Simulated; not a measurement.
# C2H6BNOS, SMILES CSC1(N)BO1: a single point in a Gaussian basis

With the program's Python interface.

The script reads `c2h6bnos.xyz`:
```text
12

C     0.31300   -1.62990   -0.74850
S    -0.98570   -0.31410   -1.13350
C    -0.41330    0.87190    0.10760
N    -0.67370    0.66680    1.51020
B     0.86910    1.77140   -0.18200
O    -0.58270    2.18390   -0.25650
H     0.14580   -1.97220    0.27190
H     0.18700   -2.40600   -1.48420
H     1.29080   -1.14860   -0.82130
H    -0.23450   -0.18830    1.87590
H    -1.77830    0.43220    1.56510
H     1.93940    1.67770   -0.67050
```

The cells in order, each with its output:

```python
import dft as az
```

```python
params = {
    "basis_set": "def2-SVPD",
    "xc": "PBE0",
    "dispersion": "d4",
}
```

```python
system = az.Crystal.molecule_from_extxyz("c2h6bnos.xyz")
```

```python
model = (
    system.calculation()
    .basis(gaussian=params["basis_set"])
    .functional(params["xc"], dispersion=params["dispersion"])
)
outcome = model.run(threads=1)
data = outcome.report

data["published_state_doubts"]
```

    []

```python
data["mean_field"]["state"]["spin_squared"]
```

    1.4210854715202004e-14

```python
print(f"E = {data['free_energy_ev']:.6f} eV = {data['free_energy_ev'] / 27.211386246:.7f} Ha")
print("converged:", data["converged"], " doubts:", data["published_state_doubts"] or "none")
```

    E = -17200.097504 eV = -632.0919246 Ha
    converged: True  doubts: none

```python
field = data["mean_field"]
print("<S^2> =", round(abs(field["state"]["spin_squared"]), 4), " relativity:", field["relativity"])
print("passes:", field["passes"])
if "symmetry" in field:
    print("occupied orbitals by irrep:", field["symmetry"]["occupied"])
```

    <S^2> = 0.0  relativity: none
    passes: {'evaluations': 17, 'products': 14}
    occupied orbitals by irrep: [{'A': 27}, {'A': 27}]

Total energies depend on the basis set; only differences at equal settings carry meaning. The geometry is a force-field or estimated start, not a minimum of this method, and the basis set is short of its limit. Wall time of the script: 5.8 s on 1 thread of Intel(R) Xeon(R) Platinum 8488C (Sapphire Rapids), on a shared host, peak memory 0.41 GiB.

(Lines on the test bed's own set-up are left out of the output.)
